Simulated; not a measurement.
# NiBr3: one candidate structure, part 2 of 2

Where does NiBr3 go from the start given, AlF3 type (R-3c, No. 167)?

DFT PBE, scalar-relativistic, plane waves, PAW.

### 4 Relaxing cell and atoms

input.yaml reads:

```yaml
crystal:
  lattice:
    - [3.1979744199, 1.8463513922, 5.5828391857]
    - [-3.1979744199, 1.8463513922, 5.5828391857]
    - [0.0, -3.6927027844, 5.5828391857]
  atoms:
    - { symbol: Ni, position: [0.0, 0.0, 0.0], spin: 0.65 }
    - { symbol: Ni, position: [0.5, 0.5, 0.5], spin: 0.65 }
    - { symbol: Br, position: [0.6125984768, 0.8874015232, 0.25] }
    - { symbol: Br, position: [0.25, 0.6125984768, 0.8874015232] }
    - { symbol: Br, position: [0.8874015232, 0.25, 0.6125984768] }
    - { symbol: Br, position: [0.3874015232, 0.1125984768, 0.75] }
    - { symbol: Br, position: [0.75, 0.3874015232, 0.1125984768] }
    - { symbol: Br, position: [0.1125984768, 0.75, 0.3874015232] }
basis:
  ecutwfc: 420
kpoints:
  mp_grid: { grid: [6, 6, 6] }
hamiltonian:
  xc: pbe
scf:
  occupations: { method: gaussian, width: 0.1 }
output:
  forces: true
  stress: true
  eigenvalues: true
  populations: true
magnetization:
  spin_polarized: true
relax:
  adjacent_minimum: "off"
  f_tol: 0.01
  max_steps: 80
  cell: { stress_tol: 0.05 }
```

Run with:

```sh
dft run input.yaml --threads 1 --pin off --max-ram 2560MiB --backend cpu --events-out ev --progress --plain --runs-dir out
```

Standard output:

```text
Warning: RAYON_NUM_THREADS=1 ignored (pool sized by the plan → 1); use --threads N
Engine: dft, aarch64-unknown-linux-gnu
Pseudopotentials: kind: paw
Pseudopotential: Ni, paw, valence charge 18, recommended cutoff 420 eV (normal), Ni.paw
Pseudopotential: Br, paw, valence charge 7, recommended cutoff 420 eV (normal), Br.paw
Functional definition: PBE
  parameter kappa = 0.804
  parameter beta = 0.06672455060314922
  exchange = pbe_x(kappa = kappa, mu = beta*pi^2/3)
  correlation = pbe_c(beta = beta)
Crystal: 8 atoms, lattice volume = 197.786 Å³
Basis set: ecut = 420 eV, 3877 PW (Γ), exchange–correlation on 90×90×90 points (8 copies of the dense FFT grid, shifted against one another)
Bands: 48, of which v1, the nominal top of the filled ones, is band 39 counted from 1 (38 counted from 0)
Symmetry: 12 space group operations
Space group: R-3c (ITA 167), of the structure as read, at distance tolerance 5.8e-5 Å
Magnetic group: BNS 167.103 (UNI 1333), of the structure as read, at distance tolerance 5.8e-5 Å
k-points: 32 of 216
Non-local potential: Ni, projectors of the file, l = 0: 3, l = 1: 2, l = 2: 3, l = 3: 1
Non-local potential: Br, projectors of the file, l = 0: 2, l = 1: 2, l = 2: 2
PAW form: soft (Blöchl's): semilocal exchange-correlation on the pseudo side does not see the compensation charge
PAW one-centre angular grid: Ni, 590 points (default); XC on 64 Gauss nodes
PAW one-centre angular grid: Br, 110 points (default); XC on 64 Gauss nodes
Initial density: superposition of atomic densities (chi_scale 0.1, normalization cell, long waves kept (reshape's long-wave potential 0.01 eV rms))
Starting moments: Σ|m| = 1.3 μB on 2 of 8 sites
Initial wavefunctions: pseudopotential atomic-orbital guess
Functional: x = pbe(κ = 0.804, μ = 0.2195149727645171), c = pbe(β = 0.06672455060314922)
SCF iter   1: F=—  HF=-28377.153595 eV  |F-HF|=—  |Δ(HF+E_count)|=         —  Δρ=5.71e-2 (↑4.29e-2 ↓5.71e-2)  dr2=1.90e1  dr2_m=1.19e-1  M=1.336 μB ∫|m|=1.342 μB  β_m=0.30  ethr=3.10e-3  ⟨swp⟩=10.0  Hψ=15295  notcnv=0  defer=39
Mixer restart at iter 1: flushing history
preconditioner: auto → Kerker (q_TF=auto, 2.336 Å⁻¹)  [metal: Δε(μ)=0.011 eV  Ē_g=9.136 eV  σ=0.100 eV  W_gap=0.06  n_scr=52 (ndim 8)  ℏωp=20.8 eV  f_vac=0.029  D(μ)=8.80/eV (n_scr^D=64)]
spin=Collinear: Kerker preconditioning applied to the charge; magnetization (m = ρ↑ − ρ↓) channel mixes plain (no charge-response kernel on spin).
SCF iter   2: F=—  HF=-28379.733914 eV  |F-HF|=—  |Δ(HF+E_count)|=    2.58e0  Δρ=2.00e-2 (↑1.40e-2 ↓2.00e-2)  dr2=1.51e0  dr2_m=4.50e-2  M=1.515 μB ∫|m|=1.530 μB  β_m=0.32  ethr=3.10e-3  ⟨swp⟩=3.0  Hψ=6853  notcnv=0  defer=155
SCF iter   3: F=—  HF=-28379.728006 eV  |F-HF|=—  |Δ(HF+E_count)|=   5.91e-3  Δρ=1.58e-2 (↑1.05e-2 ↓1.58e-2)  dr2=1.84e0  dr2_m=2.33e-2  M=1.490 μB ∫|m|=1.512 μB  β_m=0.43  ethr=1.94e-3  ⟨swp⟩=2.0  Hψ=3813  notcnv=0  defer=160
SCF iter   4: F=—  HF=-28379.867624 eV  |F-HF|=—  |Δ(HF+E_count)|=   1.40e-1  Δρ=5.99e-3 (↑5.99e-3 ↓5.15e-3)  dr2=1.48e-1  dr2_m=6.57e-4  M=1.522 μB ∫|m|=1.567 μB  β_m=0.73  ethr=1.94e-3  ⟨swp⟩=3.3  Hψ=5368  notcnv=0  defer=166
SCF iter   5: F=—  HF=-28379.922973 eV  |F-HF|=—  |Δ(HF+E_count)|=         —  Δρ=3.29e-3 (↑1.26e-3 ↓3.29e-3)  dr2=1.57e-2  dr2_m=6.88e-3  M=1.580 μB ∫|m|=1.627 μB  β_m=0.73  ethr=1.90e-4  ⟨swp⟩=2.2  Hψ=6050  notcnv=0  defer=160
Mixer restart at iter 5: flushing history
SCF iter   6: F=—  HF=-28379.926817 eV  |F-HF|=—  |Δ(HF+E_count)|=   3.84e-3  Δρ=2.47e-3 (↑2.47e-3 ↓7.84e-4)  dr2=1.84e-2  dr2_m=1.90e-3  M=1.603 μB ∫|m|=1.654 μB  β_m=0.78  ethr=2.02e-5  ⟨swp⟩=2.0  Hψ=5632  notcnv=0  defer=160
SCF iter   7: F=—  HF=-28379.929039 eV  |F-HF|=—  |Δ(HF+E_count)|=   2.22e-3  Δρ=4.71e-3 (↑9.64e-4 ↓4.71e-3)  dr2=3.74e-2  dr2_m=7.54e-3  M=1.673 μB ∫|m|=1.726 μB  β_m=0.10  ethr=2.02e-5  ⟨swp⟩=2.0  Hψ=5880  notcnv=0  defer=160  recentre
SCF iter   8: F=—  HF=-28379.924483 eV  |F-HF|=—  |Δ(HF+E_count)|=   4.56e-3  Δρ=1.34e-3 (↑1.34e-3 ↓1.32e-3)  dr2=3.83e-3  dr2_m=2.82e-3  M=1.636 μB ∫|m|=1.688 μB  β_m=0.24  ethr=2.02e-5  ⟨swp⟩=2.0  Hψ=5717  notcnv=0  defer=160
SCF iter   9: F=—  HF=-28379.925388 eV  |F-HF|=—  |Δ(HF+E_count)|=   9.05e-4  Δρ=7.96e-4 (↑6.92e-4 ↓7.96e-4)  dr2=9.50e-4  dr2_m=9.11e-4  M=1.682 μB ∫|m|=1.739 μB  β_m=0.58  ethr=4.91e-6  ⟨swp⟩=2.3  Hψ=4930  notcnv=0  defer=160
SCF iter  10: F=—  HF=-28379.925860 eV  |F-HF|=—  |Δ(HF+E_count)|=         —  Δρ=7.58e-5 (↑7.58e-5 ↓4.53e-5)  dr2=2.12e-5  dr2_m=3.83e-6  M=1.727 μB ∫|m|=1.789 μB  β_m=0.58  ethr=1.22e-6  ⟨swp⟩=2.0  Hψ=5071  notcnv=0  defer=160
Mixer restart at iter 10: flushing history
SCF iter  11: F=—  HF=-28379.925871 eV  |F-HF|=—  |Δ(HF+E_count)|=   1.13e-5  Δρ=8.04e-5 (↑3.69e-5 ↓8.04e-5)  dr2=1.12e-5  dr2_m=4.00e-6  M=1.726 μB ∫|m|=1.788 μB  β_m=0.79  ethr=2.72e-8  ⟨swp⟩=2.4  Hψ=4635  notcnv=0  defer=158
SCF iter  12: F=—  HF=-28379.925881 eV  |F-HF|=—  |Δ(HF+E_count)|=   1.02e-5  Δρ=5.52e-5 (↑5.52e-5 ↓1.73e-5)  dr2=8.02e-6  dr2_m=9.70e-7  M=1.726 μB ∫|m|=1.787 μB  β_m=0.75  ethr=1.44e-8  ⟨swp⟩=2.0  Hψ=5450  notcnv=0  defer=158
SCF iter  13: F=—  HF=-28379.925886 eV  |F-HF|=—  |Δ(HF+E_count)|=   4.44e-6  Δρ=6.32e-5 (↑1.13e-5 ↓6.32e-5)  dr2=8.97e-6  dr2_m=1.30e-6  M=1.724 μB ∫|m|=1.785 μB  β_m=0.84  ethr=1.03e-8  ⟨swp⟩=2.0  Hψ=5016  notcnv=0  defer=158
SCF iter  14: F=—  HF=-28379.925885 eV  |F-HF|=—  |Δ(HF+E_count)|=   6.78e-7  Δρ=1.47e-5 (↑1.23e-5 ↓1.47e-5)  dr2=8.57e-7  dr2_m=4.33e-9  M=1.723 μB ∫|m|=1.785 μB  β_m=0.92  ethr=1.03e-8  ⟨swp⟩=2.1  Hψ=4722  notcnv=0  defer=158
SCF iter  15: F=—  HF=-28379.925885 eV  |F-HF|=—  |Δ(HF+E_count)|=   2.84e-7  Δρ=1.02e-5 (↑2.30e-6 ↓1.02e-5)  dr2=2.03e-7  dr2_m=3.40e-8  M=1.723 μB ∫|m|=1.785 μB  β_m=0.96  ethr=1.10e-9  ⟨swp⟩=2.1  Hψ=4049  notcnv=0  defer=158
SCF iter  16: F=—  HF=-28379.925885 eV  |F-HF|=—  |Δ(HF+E_count)|=   1.24e-8  Δρ=1.06e-6 (↑7.39e-7 ↓1.06e-6)  dr2=1.72e-8  dr2_m=2.10e-10  M=1.723 μB ∫|m|=1.785 μB  β_m=0.98  ethr=2.60e-10  ⟨swp⟩=2.0  Hψ=4252  notcnv=0  defer=158
SCF iter  17: F=-28379.925885 eV  HF=-28379.925885 eV  |F-HF|=3.97e-10  |Δ(HF+E_count)|=   1.01e-8  Δρ=3.65e-7 (↑3.22e-7 ↓3.65e-7)  dr2=6.58e-10  dr2_m=1.41e-10  M=1.723 μB ∫|m|=1.785 μB  ethr=2.21e-11  ⟨swp⟩=12.0  Hψ=12759  notcnv=0
SCF 1 converged in 17 iterations: F = -28379.925885 eV  dr2 = 6.58e-10
relax step   1: F+E_penalty+E_count = -28379.92588519 eV  Δ(F+E_penalty+E_count) = +0.000e0 eV  max|allowed force component| = 1.448e-2 eV/Å  Δτ_max = 0.0000 Å  P = -0.263 GPa  Ω = 197.786 Å³  (17 SCF iters, dr2 threshold 1.00e-7 eV, accepted)
[... 17 lines left out ...]
relax step   2: F+E_penalty+E_count = -28379.92907386 eV  Δ(F+E_penalty+E_count) = -3.189e-3 eV  max|allowed force component| = 6.145e-3 eV/Å  Δτ_max = 0.0216 Å  P = +0.013 GPa  Ω = 195.258 Å³  energy of the carried Pulay correction = +2.996e-4 eV  (8 SCF iters, dr2 threshold 4.25e-7 eV, accepted)
[... 16 lines left out ...]
relax step   3: F+E_penalty+E_count = -28379.92875066 eV  Δ(F+E_penalty+E_count) = +3.232e-4 eV  max|allowed force component| = 6.139e-3 eV/Å  Δτ_max = 0.0000 Å  P = +0.015 GPa  Ω = 195.258 Å³  stress off target by 5.11e-2 GPa  SCF on the basis re-selected at this cell (its energy is not comparable with the rows above)  (10 SCF iters)
[... 15 lines left out ...]
relax step   4: F+E_penalty+E_count = -28379.92881422 eV  Δ(F+E_penalty+E_count) = -6.356e-5 eV  max|allowed force component| = 6.363e-4 eV/Å  Δτ_max = 0.0038 Å  P = -0.009 GPa  Ω = 195.587 Å³  energy of the carried Pulay correction = -3.944e-5 eV  (9 SCF iters, dr2 threshold 6.54e-9 eV, accepted)
[... 13 lines left out ...]
relax step   5: F+E_penalty+E_count = -28379.92885653 eV  Δ(F+E_penalty+E_count) = -4.231e-5 eV  max|allowed force component| = 6.368e-4 eV/Å  Δτ_max = 0.0000 Å  P = -0.009 GPa  Ω = 195.587 Å³  stress off target by 1.02e-2 GPa  SCF on the basis re-selected at this cell (its energy is not comparable with the rows above)  (8 SCF iters)
basis re-selected at this cell: Δ(F+E_penalty+E_count) = -4.231e-5 eV, ΔP = -0.000 GPa vs the last step (what re-selecting the basis moved, of the pressure what is left beyond the Pulay correction that the steps carried, after the strain that the cell walked since its last selection, with what the two solves' SCF thresholds leave and, on support functions, any second-order correction that the steps lacked; it is no measure of the basis error at this ecutwfc). This SCF's stress stands 1.02e-2 GPa from its target on what of the cell is left free (relax.cell.stress_tol is 5.00e-2 GPa) and its largest allowed force component is 6.37e-4 eV/Å (relax.f_tol is 1.00e-2 eV/Å): within both
SCF converged after 8 iterations
Magnetization: 1.7228 μB (39.8614 up, 38.1386 down)
Absolute magnetization: 1.7810 μB (∫|ρ↑−ρ↓|, with the PAW one-centre terms)
Spin contamination: 0.0743 ħ² per cell (⟨S²⟩ above its minimum at these occupations)
Per-site moments (μB) at R_I (Å): [(0.5818629614912584, 1.0201373219376602), (0.5818629614912576, 1.02013732193766), (0.06535522154125757, 1.02013732193766), (0.0653552215412578, 1.0201373219376602), (0.06535522154125767, 1.0201373219376602), (0.06535522154125768, 1.0201373219376602), (0.06535522154125778, 1.0201373219376602), (0.06535522154125749, 1.0201373219376602)]
Free energy (F): -28379.928857 eV
Harris-Foulkes:  -28379.928857 eV  (|F-HF|=2.18e-11)
Internal energy: -28379.903766 eV  (E = F + TS)
E sigma→0 (E₀):  -28379.916311 eV
Entropy (-TS):   -0.025091 eV (-3.136 meV/atom)
Fermi energy:    4.879888 eV
--- Per-component energies (eV) ---
  E_band       = -1084.298538
  E_kinetic    = 1353.456828
  E_local      = -12842.025291  (includes V_loc(G=0)·N_el)
  E_nonlocal   = 1701.051850
  E_hartree    = 5331.042844
  E_xc         = -1747.309167
  E_vxc        = -828.411483  (∫ρ·V_xc dr)
  E_paw        = -16745.863786  (= ΣΔE_a)
  E_vpaw       = -1130.457797  (= ΣTr[D̂ρ^β])
  E_aug_tail   = 0.001179  (compensation charges beyond the density's cutoff)
  E_ewald      = -5430.258223
  E_smearing   = -0.025091  (= −TS)
  E_closure    = 0.000000  (closes the sum)
  Σ components = -28379.928857   (vs F -28379.928857, Δ=0.00e0)
--- Forces (eV/Å), atoms counted from 1 ---
  atom   1  Ni     0.00000000     0.00000000    -0.00000000
  atom   2  Ni     0.00000000     0.00000000    -0.00000000
  atom   3  Br     0.00063677     0.00000000    -0.00000000
  atom   4  Br    -0.00031839     0.00055146    -0.00000000
  atom   5  Br    -0.00031839    -0.00055146    -0.00000000
  atom   6  Br    -0.00063677    -0.00000000     0.00000000
  atom   7  Br     0.00031839    -0.00055146     0.00000000
  atom   8  Br     0.00031839     0.00055146     0.00000000
  max |Σ_I F_I| component: 1.62e-17 eV/Å
--- Stress (GPa, compression-positive) ---
       -0.010218      -0.000000      -0.000000
       -0.000000      -0.010218      -0.000000
       -0.000000      -0.000000      -0.006762
  P = ⅓ Tr σ = -0.0091 GPa (-0.091 kbar)
--- Band table (eV; the first three rows and the last of 64) ---
  k-point 0 ↑: bands = ["-98.8446", "-98.8446", "-59.2501", "-59.2501", "-59.2501", "-59.2501", "-59.1939", "-59.1939", "-10.4102", "-9.2924", "-9.2924", "-9.2400", "-9.1589", "-9.1589", "-1.1674", "0.5676", "0.5676", "0.8493", "0.8493", "0.9628", "0.9628", "0.9674", "1.3408", "2.2520", "2.4878", "2.6998", "2.6998", "2.9026", "2.9026", "3.0933", "3.6855", "3.6855", "3.7026", "3.9015", "3.9015", "4.3794", "4.3794", "4.5685", "4.5685", "4.7698", "5.7753", "5.7753", "9.0174", "11.0376", "11.6970", "11.9491", "11.9491", "13.6970"]
[... 3 lines left out ...]
--- Relaxed structure (3 steps of the walk, 3 accepted, 2 SCFs on fresh bases) ---
  F+E_penalty+E_count = -28379.92885653 eV   max|allowed force component| = 6.368e-4 eV/Å   (the final SCF, on the basis selected at the relaxed cell)
  cell:  # Å, volume = 195.5874 Å³
    - [3.1899644201956927, 1.8417268167053116, 5.5485380792696075]
    - [-3.1899644201956927, 1.8417268167053116, 5.5485380792696075]
    - [4.0529048315276635e-34, -3.683453633410623, 5.5485380792696075]
  atoms:
    - { symbol: Ni, position: [-1.239045015128283e-19, 4.560938917625147e-20, 7.829511233657674e-20] }
    - { symbol: Ni, position: [0.5, 0.5, 0.5] }
    - { symbol: Br, position: [0.609812502185687, 0.8901874978143131, 0.25] }
    - { symbol: Br, position: [0.2499999999999999, 0.6098125021856868, 0.890187497814313] }
    - { symbol: Br, position: [0.890187497814313, 0.25, 0.6098125021856868] }
    - { symbol: Br, position: [0.39018749781431306, 0.10981250218568683, 0.75] }
    - { symbol: Br, position: [0.75, 0.39018749781431306, 0.109812502185687] }
    - { symbol: Br, position: [0.10981250218568694, 0.75, 0.390187497814313] }
--- Löwdin populations: 8 sites ---
  site symbol       q [e]    m [muB]
     0     Ni     17.2743     0.5528
     1     Ni     17.2743     0.5528
     2     Br      7.1733     0.1035
     3     Br      7.1733     0.1035
     4     Br      7.1733     0.1035
     5     Br      7.1733     0.1035
     6     Br      7.1733     0.1035
     7     Br      7.1733     0.1035
  spilling = 0.005275 (of n_electrons = 78.000000)
```

Run time: 5.6 min. Hardware: 1 thread of Arm Neoverse V1, shared host; peak memory 0.76 GiB.

The steps of the relaxation:

```csv
step,E - E(step 1) (eV/cell),largest force component (eV/Å),pressure (GPa),volume (Å³)
1,0.0000,0.0145,-0.26,197.79
2,-0.0032,0.0061,0.01,195.26
3,-0.0029,0.0061,0.02,195.26
4,-0.0029,0.0006,-0.01,195.59
5,-0.0030,0.0006,-0.01,195.59
```

Step 1 is the start. Steps 3, 5 each repeat the geometry before them on a plane-wave basis chosen anew, so the energy can jump there without any move.

Lengths and angles in the start's conventional setting:

|  | before | after | change |
| --- | --- | --- | --- |
| a (Å) | 6.396 | 6.380 | -0.3 % |
| b (Å) | 6.396 | 6.380 | -0.3 % |
| c (Å) | 16.749 | 16.646 | -0.6 % |
| volume (Å³/atom) | 24.72 | 24.45 | -1.1 % |
| shortest distance (Å) | 2.476 | 2.473 | -0.1 % |
| space group (0.01 Å) | R-3c | R-3c | same |

Forces and stress were held to the start's 12 operations: a distortion of lower symmetry was not tested.

Site by site:

| atom | moment in the atom's sphere (μB) | Löwdin electrons |
| --- | --- | --- |
| Ni1 | 0.58 | 17.27 |
| Ni2 | 0.58 | 17.27 |
| Br3 | 0.07 | 7.17 |
| Br4 | 0.07 | 7.17 |
| Br5 | 0.07 | 7.17 |
| Br6 | 0.07 | 7.17 |
| Br7 | 0.07 | 7.17 |
| Br8 | 0.07 | 7.17 |

The Löwdin counts miss 0.41 of the 78 electrons, which the atomic orbitals do not span, so they are no charges.

### 5 Results

What follows sums up all 2 parts. Changes of volume or cell count from the first structure of part 1.

Formation energies count from the elements, computed with the same settings in runs not shown here.

| quantity | value |
| --- | --- |
| cell (conventional) | a = 6.380 Å, b = 6.380 Å, c = 16.646 Å, α = 90.00°, β = 90.00°, γ = 120.00° |
| space group | R-3c (No. 167) |
| volume | 24.45 Å³/atom |
| gap on the mesh | none (metal) |
| formation energy from the elements | -0.173 eV/atom |
| largest moment | 0.58 μB |

**Reading.** The space group stayed R-3c, and from the first guess the volume went from 26.97 to 24.45 Å³/atom. With -0.17 eV/atom it lies under the elements, which doesn't yet make it stable against other compounds of them.
